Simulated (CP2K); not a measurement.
# AM1 run of SnSiH6 (SMILES [SiH3][SnH3])

What is the vertical electron affinity of SnSiH6 at AM1? 

The calculation is run with CP2K 2026.2.

5 further runs of the same task are left out: 2 that didn't finish, 3 set aside as unsound or not needed. Runs told in other sessions of the task aren't counted.

## Step 1: The system as given

SnSiH6: 8 atoms, total charge 0, spin state singlet. As SMILES, `[SiH3][SnH3]`. The coordinates come from a PBE0-D4/def2-TZVP relaxation.

Bond lengths: Si1–Sn2 2.560 Å, Si1–H3 1.487 Å, Si1–H4 1.487 Å, Si1–H5 1.487 Å, Sn2–H6 1.708 Å, Sn2–H7 1.708 Å, Sn2–H8 1.708 Å. Some angles: Si1–Sn2–H6 110.7°, Si1–Sn2–H7 110.8°, Si1–Sn2–H8 110.8°, Sn2–Si1–H3 110.2°, Sn2–Si1–H4 110.2°, Sn2–Si1–H5 110.2°, H6–Sn2–H7 108.2°, H6–Sn2–H8 108.2°, H7–Sn2–H8 108.2°, H3–Si1–H4 108.8°.

## Step 2: A single-point energy at AM1

Contents of job.inp:

```
&GLOBAL
  PROJECT_NAME job
  RUN_TYPE ENERGY
  PRINT_LEVEL MEDIUM
&END GLOBAL
&FORCE_EVAL
  METHOD QUICKSTEP
  &DFT
    &QS
      METHOD AM1
      EPS_DEFAULT 1.0E-10
      &SE
        &COULOMB
          CUTOFF [angstrom] 50
          RC_RANGE [angstrom] 0
        &END COULOMB
        &EXCHANGE
          CUTOFF [angstrom] 50
          RC_RANGE [angstrom] 0
        &END EXCHANGE
      &END SE
    &END QS
    &POISSON
      PERIODIC NONE
      POISSON_SOLVER ANALYTIC
    &END POISSON
    &SCF
      SCF_GUESS ATOMIC
      EPS_SCF 1.0E-06
      MAX_SCF 30
      &OT
        MINIMIZER DIIS
        PRECONDITIONER FULL_ALL
      &END OT
      &OUTER_SCF
        EPS_SCF 1.0E-06
        MAX_SCF 10
      &END OUTER_SCF
    &END SCF
    &PRINT
      &MOMENTS
        PERIODIC F
        REFERENCE COM
        MAX_MOMENT 1
      &END MOMENTS
      &MO_CUBES
        NLUMO 1
        NHOMO -1
        WRITE_CUBE F
      &END MO_CUBES
      &HIRSHFELD OFF
      &END HIRSHFELD
    &END PRINT
  &END DFT
  &SUBSYS
    &CELL
      ABC 12.3 10.7 12
      PERIODIC NONE
    &END CELL
    &COORD
      Si    -0.621900     0.121300    -1.152100
      Sn     0.611700    -0.129400     1.077500
      H     -2.070400     0.355200    -0.912500
      H     -0.465000    -1.112000    -1.967300
      H     -0.071600     1.272400    -1.915300
      H      0.450400     1.285900     2.019300
      H      2.276200    -0.410700     0.820500
      H     -0.017200    -1.439600     1.974000
    &END COORD
    &TOPOLOGY
      &CENTER_COORDINATES
      &END CENTER_COORDINATES
    &END TOPOLOGY
  &END SUBSYS
&END FORCE_EVAL
```

Launch:

```
$ OMP_NUM_THREADS=1 cp2k.psmp -i job.inp > job.out 2>&1
```

Standard output:

```text
CP2K| version string:                                       CP2K version 2026.2
[...]
 GLOBAL| Method name                                                        CP2K
[...]
 GLOBAL| Run type                                                         ENERGY
[...]
                             - Atoms:                                          8
[...]
                             - Spherical basis functions:                     14
[...]
 Number of electrons:                                                         14
[...]
     1 OT DIIS     0.15E+00    0.0     0.25319270        -7.2118759751 -7.21E+00
[...]
     6 OT DIIS     0.15E+00    0.0     0.00000100        -9.0931374454 -3.31E-10
  *** SCF run converged in     6 steps ***
  Core-core repulsion energy [eV]:                            410.95386550987484
  Core Hamiltonian energy [eV]:                              -334.42348079878900
  Two-electron integral energy [eV]:                         -647.93447639697251
  Electronic energy [eV]:                                    -658.39071899727526
  Total energy [eV]:                                         -247.43685348740038
  Atomic reference energy [eV]:                               249.45631924456879
  Heat of formation [kcal/mol]:                                46.56999037779529
[...]
 SE_DIPOLE| Moment [Debye]         -0.08901737       0.01939884      -0.15992570
 SE_DIPOLE| Derivative [a.u.]       0.00000000       0.00000000       0.00000000
 *** WARNING in qs_scf_post_se.F:140 :: Printing of MO cube files not ***
 *** implemented for Semi-Empirical method.                           ***
 ENERGY| Total FORCE_EVAL ( QS ) energy [hartree]             -9.093137445407177
[...]
```

It took 0.4 s on 1 thread of Arm Neoverse V2, shared host.

## Step 3: The doublet anion

Contents of run.inp:

```
&GLOBAL
   PROJECT run
   RUN_TYPE ENERGY
   PRINT_LEVEL MEDIUM
&END GLOBAL

&FORCE_EVAL
   METHOD Quickstep
   &DFT
      CHARGE -1
      MULTIPLICITY 2
      LSD T
      &QS
         METHOD AM1
         EPS_DEFAULT 1.0E-10
         &SE
            &COULOMB
               CUTOFF [angstrom] 50
               RC_RANGE [angstrom] 0
            &END COULOMB
            &EXCHANGE
               CUTOFF [angstrom] 50
               RC_RANGE [angstrom] 0
            &END EXCHANGE
         &END SE
      &END QS
      &POISSON
         PERIODIC NONE
         POISSON_SOLVER ANALYTIC
      &END POISSON
      # SCF settings
      &SCF
         SCF_GUESS ATOMIC
         EPS_SCF 1.0E-06
         MAX_SCF 30
         &OT
            MINIMIZER DIIS
            PRECONDITIONER FULL_ALL
         &END OT
         &OUTER_SCF
            EPS_SCF 1.0E-06
            MAX_SCF 10
         &END OUTER_SCF
      &END SCF
      &PRINT
         &MOMENTS
            PERIODIC F
            REFERENCE COM
            MAX_MOMENT 1
         &END MOMENTS
         &MO_CUBES
            NLUMO 1
            NHOMO -1
            WRITE_CUBE F
         &END MO_CUBES
         &HIRSHFELD OFF
         &END HIRSHFELD
      &END PRINT
   &END DFT
   &SUBSYS
      &CELL
         ABC 12.3 10.7 12
         PERIODIC NONE
      &END CELL
      &COORD
         Si    -0.621900     0.121300    -1.152100
         Sn     0.611700    -0.129400     1.077500
         H     -2.070400     0.355200    -0.912500
         H     -0.465000    -1.112000    -1.967300
         H     -0.071600     1.272400    -1.915300
         H      0.450400     1.285900     2.019300
         H      2.276200    -0.410700     0.820500
         H     -0.017200    -1.439600     1.974000
      &END COORD
      &TOPOLOGY
         &CENTER_COORDINATES
         &END CENTER_COORDINATES
      &END TOPOLOGY
   &END SUBSYS
&END FORCE_EVAL
```

Launch:

```
$ OMP_NUM_THREADS=1 cp2k.psmp run.inp > run.out
```

Standard output:

```text
CP2K| version string:                                       CP2K version 2026.2
[...]
 GLOBAL| Method name                                                        CP2K
[...]
 GLOBAL| Run type                                                         ENERGY
[...]
                             - Atoms:                                          8
[...]
                             - Spherical basis functions:                     14
[...]
 Number of electrons:                                                          8
[...]
     1 OT DIIS     0.15E+00    0.0     0.13381029        -7.2441812714 -7.24E+00
[...]
    10 OT DIIS     0.15E+00    0.0     0.00000068        -9.1515720556 -3.14E-10
  *** SCF run converged in    10 steps ***
  Core-core repulsion energy [eV]:                            410.95386550987484
  Core Hamiltonian energy [eV]:                              -350.55233089138682
  Two-electron integral energy [eV]:                         -618.85694943091994
  Electronic energy [eV]:                                    -659.98080560684673
  Total energy [eV]:                                         -249.02694009697191
  Atomic reference energy [eV]:                               249.45631924456879
  Heat of formation [kcal/mol]:                                 9.90171915568881
[...]
 SE_DIPOLE| Moment [Debye]         -1.38350874       0.28128427      -2.50019085
 SE_DIPOLE| Derivative [a.u.]       0.00000000       0.00000000       0.00000000
 *** WARNING in qs_scf_post_se.F:140 :: Printing of MO cube files not ***
 *** implemented for Semi-Empirical method.                           ***
 ENERGY| Total FORCE_EVAL ( QS ) energy [hartree]             -9.151572055640658
[...]
```

It took 0.62 s on 1 thread of Arm Neoverse V2, shared host.

## Step 4: Summary of results

At AM1:

| quantity | value |
| --- | --- |
| singlet SnSiH6: total energy | -9.09314 Eh |
| singlet SnSiH6: dipole moment | 0.18 D |
| singlet SnSiH6: heat of formation | 46.6 kcal/mol |
| doublet anion: total energy | -9.15157 Eh |
| doublet anion: heat of formation | 9.9 kcal/mol |
| vertical electron affinity (to the doublet anion) | 1.590 eV |

What this shows: At fixed nuclei the extra electron is bound by 1.59 eV (153 kJ/mol). A minimal valence basis can't be trusted even for the sign of an electron affinity.
